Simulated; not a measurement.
# AcSi (CrB type): from the first guess to the electronic structure, part 3 of 4

Aim: bring AcSi (CrB type) to zero pressure, then compute its bands, density of states and charges. The start comes from a prototype table, not from a measured structure.

DFT PBEsol, scalar-relativistic, plane waves, PAW. Earlier steps stand in the parts before.

## 6. Volume 30.507 Å³/atom, shape and atoms relaxed (PBEsol, 4×4×4 mesh)

File input.yaml:

```yaml
crystal:
  lattice:
    - [2.3420746239, -6.1674342563, 0.0]
    - [2.3420746239, 6.1674342563, 0.0]
    - [0.0, 0.0, 4.2239554636]
  atoms:
    - { symbol: Ac, position: [0.8664802224, 0.1335197776, 0.25] }
    - { symbol: Ac, position: [0.1335197776, 0.8664802224, 0.75] }
    - { symbol: Si, position: [0.55765245, 0.44234755, 0.25] }
    - { symbol: Si, position: [0.44234755, 0.55765245, 0.75] }
basis:
  ecutwfc: 600
  ecutrho_ratio: 5
kpoints:
  mp_grid: { grid: [4, 4, 4] }
hamiltonian:
  xc: pbesol
scf:
  occupations: { method: gaussian, width: 0.05 }
output:
  forces: true
  stress: true
  eigenvalues: true
relax:
  f_tol: 0.04
  max_steps: 40
  cell: { stress_tol: 0.4, fix: [volume] }
```

Command:

```console
$ dft run input.yaml --threads 4 --pin off --max-ram 4096MiB --backend cpu --events-out ev --progress --plain --runs-dir out
```

Standard output:

```text
Warning: RAYON_NUM_THREADS=4 ignored (pool sized by the plan → 4); use --threads N
Engine: dft, aarch64-unknown-linux-gnu
Pseudopotentials: kind: paw
Pseudopotential: Ac, paw, valence charge 21, recommended cutoff 590 eV (normal), Ac.paw
Pseudopotential: Si, paw, valence charge 4, recommended cutoff 420 eV (normal), Si.paw
Functional definition: PBEsol
  exchange = pbesol_x
  correlation = pbesol_c
Crystal: 4 atoms, lattice volume = 122.027 Å³
Basis set: ecut = 600 eV, 4105 PW (Γ), exchange–correlation on 120×120×80 points (8 copies of the dense FFT grid, shifted against one another)
Bands: 30, of which v1, the nominal top of the filled ones, is band 25 counted from 1 (24 counted from 0)
Symmetry: 8 space group operations
Space group: Cmcm (ITA 63), of the structure as read, at distance tolerance 5.0e-5 Å
k-points: 21 of 64
Non-local potential: Ac, projectors of the file, l = 0: 3, l = 1: 3, l = 2: 3, l = 3: 3
Non-local potential: Si, projectors of the file, l = 0: 2, l = 1: 2, l = 2: 2
PAW form: soft (Blöchl's): semilocal exchange-correlation on the pseudo side does not see the compensation charge
PAW frozen core: Ac, regenerated for the run's functional, and the local potential with it (the file was generated under x = pbe(κ = 0.804, μ = 0.2195149727645171), c = pbe(β = 0.06672455060314922))
PAW frozen core: Si, regenerated for the run's functional, and the local potential with it (the file was generated under x = pbe(κ = 0.804, μ = 0.2195149727645171), c = pbe(β = 0.06672455060314922))
PAW one-centre angular grid: Ac, 590 points (default); XC on 64 Gauss nodes
PAW one-centre angular grid: Si, 110 points (default); XC on 64 Gauss nodes
Initial density: superposition of atomic densities (chi_scale 0.1, normalization cell, long waves kept (reshape's long-wave potential 0.01 eV rms))
Initial wavefunctions: pseudopotential atomic-orbital guess
Functional: x = pbesol(κ = 0.804, μ = 0.12345679012345678), c = pbesol(β = 0.046)
SCF iter   1: F=—  HF=-32962.291582 eV  |F-HF|=—  |Δ(HF+E_count)|=         —  Δρ=1.76e-2  dr2=7.63e-1  ethr=3.10e-3  ⟨swp⟩=10.3  Hψ=3301  notcnv=0
preconditioner: auto → Kerker (q_TF=auto, 2.351 Å⁻¹)  [metal: Δε(μ)=0.023 eV  Ē_g=10.383 eV  σ=0.050 eV  W_gap=0.25  n_scr=26 (ndim 8)  ℏωp=17.1 eV  f_vac=0.000  D(μ)=3.53/eV (n_scr^D=26)]
SCF iter   2: F=—  HF=-32962.195610 eV  |F-HF|=—  |Δ(HF+E_count)|=   9.60e-2  Δρ=1.15e-2  dr2=4.04e-1  ethr=1.53e-3  ⟨swp⟩=1.0  Hψ=799  notcnv=0
SCF iter   3: F=—  HF=-32962.101792 eV  |F-HF|=—  |Δ(HF+E_count)|=   9.38e-2  Δρ=1.50e-3  dr2=4.69e-3  ethr=8.08e-4  ⟨swp⟩=3.0  Hψ=893  notcnv=0  defer=15
SCF iter   4: F=—  HF=-32962.102563 eV  |F-HF|=—  |Δ(HF+E_count)|=   7.71e-4  Δρ=5.36e-4  dr2=5.20e-4  ethr=9.38e-6  ⟨swp⟩=2.0  Hψ=892  notcnv=0  defer=16
SCF iter   5: F=—  HF=-32962.102521 eV  |F-HF|=—  |Δ(HF+E_count)|=   4.23e-5  Δρ=1.37e-4  dr2=3.83e-5  ethr=1.04e-6  ⟨swp⟩=2.7  Hψ=1058  notcnv=0  defer=16
SCF iter   6: F=—  HF=-32962.102482 eV  |F-HF|=—  |Δ(HF+E_count)|=   3.87e-5  Δρ=3.90e-5  dr2=2.74e-6  ethr=7.65e-8  ⟨swp⟩=2.9  Hψ=1107  notcnv=0  defer=14
SCF iter   7: F=-32962.102482 eV  HF=-32962.102482 eV  |F-HF|=2.13e-8  |Δ(HF+E_count)|=   1.95e-7  Δρ=9.92e-6  dr2=9.29e-8  ethr=2.00e-10  ⟨swp⟩=9.6  Hψ=3715  notcnv=0
SCF 1 converged in 7 iterations: F = -32962.102482 eV  dr2 = 9.29e-8
relax step   1: F+E_penalty+E_count = -32962.10248177 eV  Δ(F+E_penalty+E_count) = +0.000e0 eV  max|allowed force component| = 2.491e-1 eV/Å  Δτ_max = 0.0000 Å  P = -4.054 GPa  Ω = 122.027 Å³  fix = [volume]  reactions: volume -4.054 GPa  (7 SCF iters, dr2 threshold 1.00e-7 eV, accepted)
[... 12 lines left out ...]
relax step   2: F+E_penalty+E_count = -32962.11288223 eV  Δ(F+E_penalty+E_count) = -1.040e-2 eV  max|allowed force component| = 1.739e-1 eV/Å  Δτ_max = 0.0727 Å  P = -4.897 GPa  Ω = 122.027 Å³  fix = [volume]  reactions: volume -4.897 GPa  (6 SCF iters, dr2 threshold 4.00e-7 eV, accepted)
[... 8 lines left out ...]
relax step   3: F+E_penalty+E_count = -32962.12318670 eV  Δ(F+E_penalty+E_count) = -1.030e-2 eV  max|allowed force component| = 3.691e-2 eV/Å  Δτ_max = 0.0195 Å  P = -4.851 GPa  Ω = 122.027 Å³  energy of the carried Pulay correction = +9.875e-19 eV  fix = [volume]  reactions: volume -4.851 GPa  (5 SCF iters, dr2 threshold 4.00e-7 eV, accepted)
[... 7 lines left out ...]
relax step   4: F+E_penalty+E_count = -32962.12319137 eV  Δ(F+E_penalty+E_count) = -4.663e-6 eV  max|allowed force component| = 3.690e-2 eV/Å  Δτ_max = 0.0000 Å  P = -4.851 GPa  Ω = 122.027 Å³  fix = [volume]  reactions: volume -4.851 GPa  stress off target by 3.19e-1 GPa on what of the cell is left free  SCF on the basis re-selected at this cell (its energy is not comparable with the rows above)  (3 SCF iters)
basis re-selected at this cell: Δ(F+E_penalty+E_count) = -4.663e-6 eV, ΔP = -0.000 GPa vs the last step (what re-selecting the basis moved, of the pressure what is left beyond the Pulay correction that the steps carried, after the strain that the cell walked since its last selection, with what the two solves' SCF thresholds leave and, on support functions, any second-order correction that the steps lacked; it is no measure of the basis error at this ecutwfc). This SCF's stress stands 3.19e-1 GPa from its target on what of the cell is left free (relax.cell.stress_tol is 4.00e-1 GPa) and its largest allowed force component is 3.69e-2 eV/Å (relax.f_tol is 4.00e-2 eV/Å): within both
SCF converged after 3 iterations
Free energy (F): -32962.123191 eV
Harris-Foulkes:  -32962.123191 eV  (|F-HF|=2.04e-10)
Internal energy: -32962.120383 eV  (E = F + TS)
E sigma→0 (E₀):  -32962.121787 eV
Entropy (-TS):   -0.002808 eV (-0.702 meV/atom)
Fermi energy:    11.319533 eV
--- Per-component energies (eV) ---
  E_band       = -1287.332051
  E_kinetic    = 868.496161
  E_local      = -7161.412282  (includes V_loc(G=0)·N_el)
  E_nonlocal   = 1318.149764
  E_hartree    = 2552.657832
  E_xc         = -1335.142119
  E_vxc        = -539.013603  (∫ρ·V_xc dr)
  E_paw        = -23955.242667  (= ΣΔE_a)
  E_vpaw       = -878.868808  (= ΣTr[D̂ρ^β])
  E_aug_tail   = 0.001309  (compensation charges beyond the density's cutoff)
  E_ewald      = -5250.167120
  E_core_change = 0.538739  (= ΣΔE_core)
  E_smearing   = -0.002808  (= −TS)
  E_closure    = -0.000000  (closes the sum)
  Σ components = -32962.123191   (vs F -32962.123191, Δ=0.00e0)
--- Forces (eV/Å), atoms counted from 1 ---
  atom   1  Ac    -0.00000000    -0.02863750    -0.00000000
  atom   2  Ac     0.00000000     0.02863750     0.00000000
  atom   3  Si     0.00000000    -0.03689938     0.00000000
  atom   4  Si    -0.00000000     0.03689938    -0.00000000
  max |Σ_I F_I| component: 0.00e0 eV/Å
--- Stress (GPa, compression-positive) ---
       -4.704808       0.000000       0.000000
        0.000000      -5.170542       0.000000
        0.000000       0.000000      -4.677911
  P = ⅓ Tr σ = -4.8511 GPa (-48.511 kbar)
--- Band table (eV; the first three rows and the last of 21) ---
  k-point 0: bands = ["-63.0397", "-63.0397", "-63.0384", "-63.0384", "-63.0305", "-63.0302", "-63.0272", "-63.0272", "-63.0238", "-63.0238", "-23.9049", "-23.8378", "-4.1480", "-3.6417", "-3.5743", "-3.5378", "-3.2564", "-3.2363", "1.9418", "5.8394", "9.0680", "9.2074", "9.3189", "9.9719", "11.9506", "12.2149", "12.6699", "13.0403", "13.5382", "13.8064"]
[... 3 lines left out ...]
--- Relaxed structure (3 steps of the walk, 3 accepted, 1 SCFs on fresh bases) ---
  F+E_penalty+E_count = -32962.12319137 eV   max|allowed force component| = 3.690e-2 eV/Å   (the final SCF, on the basis selected at the relaxed cell)
  cell:  # Å, volume = 122.0266 Å³
    - [2.355464524419136, -6.083790130563298, 1.941249086692143e-18]
    - [2.355464524419136, 6.083790130563298, -1.9412490866921477e-18]
    - [-3.936281931232612e-33, -1.3295236471415645e-18, 4.2576876321364745]
  atoms:
    - { symbol: Ac, position: [0.8621692116603068, 0.1378307883396932, 0.25] }
    - { symbol: Ac, position: [0.1378307883396932, 0.8621692116603068, 0.75] }
    - { symbol: Si, position: [0.5591759180092009, 0.4408240819907991, 0.25] }
    - { symbol: Si, position: [0.4408240819907991, 0.5591759180092009, 0.75] }
```

It took 9.2 s on 4 threads of Arm Neoverse V2, shared host; peak memory 0.78 GiB.

How the relaxation went:

| step | energy from step 1 (meV/atom) | largest force component (eV/Å) | pressure (GPa) | volume (Å³/atom) |
| --- | --- | --- | --- | --- |
| 1 | 0.0 | 0.249 | -4.05 | 30.507 |
| 2 | -2.6 | 0.174 | -4.90 | 30.507 |
| 3 | -5.2 | 0.037 | -4.85 | 30.507 |
| 4 | -5.2 | 0.037 | -4.85 | 30.507 |

Step 1 is the start. Step 4 repeats the geometry before it on a plane-wave basis chosen anew for the final cell, which leaves the energy as it was.

Result: volume 30.507 Å³/atom, pressure -4.85 GPa, metallic.

## 7. Volume 28.981 Å³/atom, shape and atoms relaxed (PBEsol, 4×4×4 mesh)

File input.yaml:

```yaml
crystal:
  lattice:
    - [2.3155336828, -5.9806551194, 0.0]
    - [2.3155336828, 5.9806551194, 0.0]
    - [0.0, 0.0, 4.1855094912]
  atoms:
    - { symbol: Ac, position: [0.8621692117, 0.1378307883, 0.25] }
    - { symbol: Ac, position: [0.1378307883, 0.8621692117, 0.75] }
    - { symbol: Si, position: [0.559175918, 0.440824082, 0.25] }
    - { symbol: Si, position: [0.440824082, 0.559175918, 0.75] }
basis:
  ecutwfc: 600
  ecutrho_ratio: 5
kpoints:
  mp_grid: { grid: [4, 4, 4] }
hamiltonian:
  xc: pbesol
scf:
  occupations: { method: gaussian, width: 0.05 }
output:
  forces: true
  stress: true
  eigenvalues: true
relax:
  f_tol: 0.04
  max_steps: 40
  cell: { stress_tol: 0.4, fix: [volume] }
```

Command:

```console
$ dft run input.yaml --threads 4 --pin off --max-ram 4096MiB --backend cpu --events-out ev --progress --plain --runs-dir out
```

Standard output:

```text
Warning: RAYON_NUM_THREADS=4 ignored (pool sized by the plan → 4); use --threads N
[... 7 set-up lines as earlier in the session ...]
Crystal: 4 atoms, lattice volume = 115.925 Å³
Basis set: ecut = 600 eV, 3859 PW (Γ), exchange–correlation on 120×120×80 points (8 copies of the dense FFT grid, shifted against one another)
Bands: 30, of which v1, the nominal top of the filled ones, is band 25 counted from 1 (24 counted from 0)
[... 1 set-up line as earlier in the session ...]
Space group: Cmcm (ITA 63), of the structure as read, at distance tolerance 4.9e-5 Å
k-points: 21 of 64
[... 10 set-up lines as earlier in the session ...]
SCF iter   1: F=—  HF=-32962.395846 eV  |F-HF|=—  |Δ(HF+E_count)|=         —  Δρ=1.76e-2  dr2=5.36e-1  ethr=3.10e-3  ⟨swp⟩=10.0  Hψ=3275  notcnv=0
preconditioner: auto → Resta (q_TF=auto, 2.372 Å⁻¹)  ε∞=3.9  [insulator: Δε(μ)=0.146 eV  Ē_g=10.386 eV  σ=0.050 eV  W_gap=0.60  n_scr=26 (ndim 8)  ℏωp=17.6 eV  f_vac=0.000  D(μ)=4.37/eV (n_scr^D=38)  ε∞_Penn≈3.9]
SCF iter   2: F=—  HF=-32962.292675 eV  |F-HF|=—  |Δ(HF+E_count)|=   1.03e-1  Δρ=1.01e-2  dr2=1.38e-1  ethr=1.07e-3  ⟨swp⟩=2.1  Hψ=889  notcnv=0  defer=16
SCF iter   3: F=—  HF=-32962.261057 eV  |F-HF|=—  |Δ(HF+E_count)|=   3.16e-2  Δρ=1.72e-3  dr2=3.63e-3  ethr=2.76e-4  ⟨swp⟩=2.2  Hψ=854  notcnv=0  defer=17
SCF iter   4: F=—  HF=-32962.260743 eV  |F-HF|=—  |Δ(HF+E_count)|=   3.13e-4  Δρ=3.66e-4  dr2=2.26e-4  ethr=7.25e-6  ⟨swp⟩=2.7  Hψ=1059  notcnv=0  defer=17
SCF iter   5: F=—  HF=-32962.260714 eV  |F-HF|=—  |Δ(HF+E_count)|=   2.96e-5  Δρ=7.76e-5  dr2=8.85e-6  ethr=4.52e-7  ⟨swp⟩=2.0  Hψ=1138  notcnv=0  defer=17
SCF iter   6: F=—  HF=-32962.260823 eV  |F-HF|=—  |Δ(HF+E_count)|=   1.09e-4  Δρ=1.58e-5  dr2=2.44e-7  ethr=1.77e-8  ⟨swp⟩=2.7  Hψ=1025  notcnv=0  defer=17
SCF iter   7: F=-32962.260823 eV  HF=-32962.260823 eV  |F-HF|=7.71e-10  |Δ(HF+E_count)|=   5.04e-8  Δρ=3.23e-6  dr2=9.60e-9  ethr=2.00e-10  ⟨swp⟩=10.5  Hψ=3404  notcnv=0
SCF 1 converged in 7 iterations: F = -32962.260823 eV  dr2 = 9.60e-9
relax step   1: F+E_penalty+E_count = -32962.26082325 eV  Δ(F+E_penalty+E_count) = +0.000e0 eV  max|allowed force component| = 1.716e-1 eV/Å  Δτ_max = 0.0000 Å  P = -2.251 GPa  Ω = 115.925 Å³  fix = [volume]  reactions: volume -2.251 GPa  (7 SCF iters, dr2 threshold 1.00e-7 eV, accepted)
[... 11 lines left out ...]
relax step   2: F+E_penalty+E_count = -32962.27079523 eV  Δ(F+E_penalty+E_count) = -9.972e-3 eV  max|allowed force component| = 9.836e-2 eV/Å  Δτ_max = 0.0417 Å  P = -2.768 GPa  Ω = 115.925 Å³  energy of the carried Pulay correction = -1.494e-18 eV  fix = [volume]  reactions: volume -2.768 GPa  (5 SCF iters, dr2 threshold 4.00e-7 eV, accepted)
[... 9 lines left out ...]
relax step   3: F+E_penalty+E_count = -32962.27445850 eV  Δ(F+E_penalty+E_count) = -3.663e-3 eV  max|allowed force component| = 1.291e-2 eV/Å  Δτ_max = 0.0115 Å  P = -2.758 GPa  Ω = 115.925 Å³  energy of the carried Pulay correction = -4.979e-19 eV  fix = [volume]  reactions: volume -2.758 GPa  (5 SCF iters, dr2 threshold 4.00e-7 eV, accepted)
[... 7 lines left out ...]
relax step   4: F+E_penalty+E_count = -32962.27446822 eV  Δ(F+E_penalty+E_count) = -9.722e-6 eV  max|allowed force component| = 1.294e-2 eV/Å  Δτ_max = 0.0000 Å  P = -2.758 GPa  Ω = 115.925 Å³  fix = [volume]  reactions: volume -2.758 GPa  stress off target by 4.58e-2 GPa on what of the cell is left free  SCF on the basis re-selected at this cell (its energy is not comparable with the rows above)  (3 SCF iters)
basis re-selected at this cell: Δ(F+E_penalty+E_count) = -9.722e-6 eV, ΔP = +0.000 GPa vs the last step (what re-selecting the basis moved, of the pressure what is left beyond the Pulay correction that the steps carried, after the strain that the cell walked since its last selection, with what the two solves' SCF thresholds leave and, on support functions, any second-order correction that the steps lacked; it is no measure of the basis error at this ecutwfc). This SCF's stress stands 4.58e-2 GPa from its target on what of the cell is left free (relax.cell.stress_tol is 4.00e-1 GPa) and its largest allowed force component is 1.29e-2 eV/Å (relax.f_tol is 4.00e-2 eV/Å): within both
SCF converged after 3 iterations
Free energy (F): -32962.274468 eV
Harris-Foulkes:  -32962.274468 eV  (|F-HF|=8.00e-11)
Internal energy: -32962.271326 eV  (E = F + TS)
E sigma→0 (E₀):  -32962.272897 eV
Entropy (-TS):   -0.003142 eV (-0.785 meV/atom)
Fermi energy:    12.012476 eV
--- Per-component energies (eV) ---
  E_band       = -1248.071075
  E_kinetic    = 871.765240
  E_local      = -7019.795123  (includes V_loc(G=0)·N_el)
  E_nonlocal   = 1318.872624
  E_hartree    = 2500.617654
  E_xc         = -1336.682367
  E_vxc        = -541.051005  (∫ρ·V_xc dr)
  E_paw        = -23955.470201  (= ΣΔE_a)
  E_vpaw       = -879.099608  (= ΣTr[D̂ρ^β])
  E_aug_tail   = 0.001344  (compensation charges beyond the density's cutoff)
  E_ewald      = -5342.119236
  E_core_change = 0.538739  (= ΣΔE_core)
  E_smearing   = -0.003142  (= −TS)
  E_closure    = 0.000000  (closes the sum)
  Σ components = -32962.274468   (vs F -32962.274468, Δ=0.00e0)
--- Forces (eV/Å), atoms counted from 1 ---
  atom   1  Ac     0.00000000    -0.01293929     0.00000000
  atom   2  Ac     0.00000000     0.01293929     0.00000000
  atom   3  Si     0.00000000    -0.00674943     0.00000000
  atom   4  Si     0.00000000     0.00674943     0.00000000
  max |Σ_I F_I| component: 8.67e-19 eV/Å
--- Stress (GPa, compression-positive) ---
       -2.733918       0.000000       0.000000
        0.000000      -2.803449       0.000000
        0.000000       0.000000      -2.735704
  P = ⅓ Tr σ = -2.7577 GPa (-27.577 kbar)
--- Band table (eV; the first three rows and the last of 21) ---
  k-point 0: bands = ["-62.1760", "-62.1759", "-62.1741", "-62.1740", "-62.1654", "-62.1651", "-62.1650", "-62.1649", "-62.1604", "-62.1604", "-23.0803", "-22.9906", "-3.4239", "-2.8851", "-2.7960", "-2.7148", "-2.4045", "-2.3726", "2.5040", "6.4631", "9.7882", "9.9187", "9.9642", "10.5767", "12.8097", "12.8533", "13.4565", "13.6870", "14.1619", "14.5672"]
[... 3 lines left out ...]
--- Relaxed structure (3 steps of the walk, 3 accepted, 1 SCFs on fresh bases) ---
  F+E_penalty+E_count = -32962.27446822 eV   max|allowed force component| = 1.294e-2 eV/Å   (the final SCF, on the basis selected at the relaxed cell)
  cell:  # Å, volume = 115.9253 Å³
    - [2.339115396558923, -5.886757681407788, 0.0]
    - [2.339115396558923, 5.886757681407788, 0.0]
    - [0.0, 0.0, 4.209401837130717]
  atoms:
    - { symbol: Ac, position: [0.8595016127584607, 0.14049838724153924, 0.25] }
    - { symbol: Ac, position: [0.14049838724153924, 0.8595016127584607, 0.75] }
    - { symbol: Si, position: [0.5610006760408974, 0.4389993239591025, 0.25] }
    - { symbol: Si, position: [0.4389993239591025, 0.5610006760408974, 0.75] }
```

Run time: 8.4 s. Hardware: 4 threads of Arm Neoverse V2, shared host; peak memory 0.76 GiB.

Relaxation path:

| step | energy from step 1 (meV/atom) | largest force component (eV/Å) | pressure (GPa) | volume (Å³/atom) |
| --- | --- | --- | --- | --- |
| 1 | 0.0 | 0.172 | -2.25 | 28.981 |
| 2 | -2.5 | 0.098 | -2.77 | 28.981 |
| 3 | -3.4 | 0.013 | -2.76 | 28.981 |
| 4 | -3.4 | 0.013 | -2.76 | 28.981 |

Step 1 is the start. Step 4 repeats the geometry before it on a plane-wave basis chosen anew for the final cell, which leaves the energy as it was. The run keeps the 8 symmetry operations that it found, so it can't reach a distortion that breaks them.

This gives: volume 28.981 Å³/atom, pressure -2.76 GPa, a metal on this mesh.

## 8. Stepping to 27.532 Å³/atom, shape and atoms relaxed (PBEsol, 4×4×4 mesh)

File input.yaml:

```yaml
crystal:
  lattice:
    - [2.2994617124, -5.7869628486, 0.0]
    - [2.2994617124, 5.7869628486, 0.0]
    - [0.0, 0.0, 4.1380422576]
  atoms:
    - { symbol: Ac, position: [0.8595016128, 0.1404983872, 0.25] }
    - { symbol: Ac, position: [0.1404983872, 0.8595016128, 0.75] }
    - { symbol: Si, position: [0.561000676, 0.438999324, 0.25] }
    - { symbol: Si, position: [0.438999324, 0.561000676, 0.75] }
basis:
  ecutwfc: 600
  ecutrho_ratio: 5
kpoints:
  mp_grid: { grid: [4, 4, 4] }
hamiltonian:
  xc: pbesol
scf:
  occupations: { method: gaussian, width: 0.05 }
output:
  forces: true
  stress: true
  eigenvalues: true
relax:
  f_tol: 0.04
  max_steps: 40
  cell: { stress_tol: 0.4, fix: [volume] }
```

Command:

```console
$ dft run input.yaml --threads 4 --pin off --max-ram 4096MiB --backend cpu --events-out ev --progress --plain --runs-dir out
```

Standard output, shortened:

```text
Warning: RAYON_NUM_THREADS=4 ignored (pool sized by the plan → 4); use --threads N
[...]
[... 4 set-up lines as earlier in the session ...]
[...]
Crystal: 4 atoms, lattice volume = 110.129 Å³
[...]
    - [2.3062454858180095, -5.7689718805150605, -3.972267036471079e-19]
    - [2.3062454858180095, 5.7689718805150605, -3.972267036471097e-19]
    - [-7.148372493766287e-19, -6.65060978536667e-34, 4.138737125363409]
  atoms:
    - { symbol: Ac, position: [0.857918760891617, 0.14208123910838305, 0.25] }
    - { symbol: Ac, position: [0.14208123910838305, 0.857918760891617, 0.7499999999999999] }
    - { symbol: Si, position: [0.5616340064989706, 0.43836599350102945, 0.25] }
    - { symbol: Si, position: [0.43836599350102945, 0.5616340064989706, 0.7499999999999999] }
```

Wall time 8 s (4 threads of Arm Neoverse V2, shared host); peak memory 0.74 GiB.

Step by step:

| step | energy from step 1 (meV/atom) | largest force component (eV/Å) | pressure (GPa) | volume (Å³/atom) |
| --- | --- | --- | --- | --- |
| 1 | 0.0 | 0.151 | 0.34 | 27.532 |
| 2 | -0.1 | 0.157 | -0.02 | 27.532 |
| 3 | -0.9 | 0.009 | 0.11 | 27.532 |
| 4 | -0.9 | 0.009 | 0.11 | 27.532 |

Step 1 is the start. Step 4 repeats the geometry before it on a plane-wave basis chosen anew for the final cell, which leaves the energy as it was. The run keeps the 8 symmetry operations that it found, so it can't reach a distortion that breaks them.

In short: volume 27.532 Å³/atom, pressure 0.11 GPa, metallic.

## 9. The same volume on a finer mesh, shape and atoms relaxed

File input.yaml:

```yaml
crystal:
  lattice:
    - [2.3062454858, -5.7689718805, 0.0]
    - [2.3062454858, 5.7689718805, 0.0]
    - [0.0, 0.0, 4.1387371254]
  atoms:
    - { symbol: Ac, position: [0.8579187609, 0.1420812391, 0.25] }
    - { symbol: Ac, position: [0.1420812391, 0.8579187609, 0.75] }
    - { symbol: Si, position: [0.5616340065, 0.4383659935, 0.25] }
    - { symbol: Si, position: [0.4383659935, 0.5616340065, 0.75] }
basis:
  ecutwfc: 600
  ecutrho_ratio: 5
kpoints:
  mp_grid: { grid: [8, 8, 8] }
hamiltonian:
  xc: pbesol
scf:
  occupations: { method: gaussian, width: 0.05 }
output:
  forces: true
  stress: true
  eigenvalues: true
relax:
  f_tol: 0.01
  max_steps: 40
  cell: { stress_tol: 0.1, fix: [volume] }
```

Command:

```console
$ dft run input.yaml --threads 4 --pin off --max-ram 4096MiB --backend cpu --events-out ev --progress --plain --runs-dir out
```

Standard output, shortened:

```text
Warning: RAYON_NUM_THREADS=4 ignored (pool sized by the plan → 4); use --threads N
[...]
[... 4 set-up lines as earlier in the session ...]
[...]
Crystal: 4 atoms, lattice volume = 110.129 Å³
[...]
  cell:  # Å, volume = 110.1290 Å³
    - [2.3431410336290237, -5.800241450446492, 0.0]
    - [2.3431410336290237, 5.800241450446492, 0.0]
    - [0.0, 0.0, 4.051606844574821]
  atoms:
    - { symbol: Ac, position: [0.8576079163822368, 0.1423920836177633, 0.25] }
    - { symbol: Ac, position: [0.1423920836177633, 0.8576079163822368, 0.75] }
    - { symbol: Si, position: [0.5641999554279016, 0.43580004457209837, 0.25] }
    - { symbol: Si, position: [0.43580004457209837, 0.5641999554279016, 0.75] }
```

Run time: 43 s. Hardware: 4 threads of Arm Neoverse V2, shared host; peak memory 1 GiB.

How the relaxation went:

| step | energy from step 1 (meV/atom) | largest force component (eV/Å) | pressure (GPa) | volume (Å³/atom) |
| --- | --- | --- | --- | --- |
| 1 | 0.0 | 0.196 | -0.19 | 27.532 |
| 2 | -5.5 | 0.032 | -0.35 | 27.532 |
| 3 | -5.7 | 0.013 | -0.33 | 27.532 |
| 4 | -5.7 | 0.005 | -0.35 | 27.532 |
| 5 | -5.7 | 0.005 | -0.35 | 27.532 |

Step 1 is the start. Step 5 repeats the geometry before it on a plane-wave basis chosen anew for the final cell, which leaves the energy as it was. The run keeps the 8 symmetry operations that it found, so it can't reach a distortion that breaks them.

In short: volume 27.532 Å³/atom, pressure -0.35 GPa, metallic.

[end of part 3 of 4]
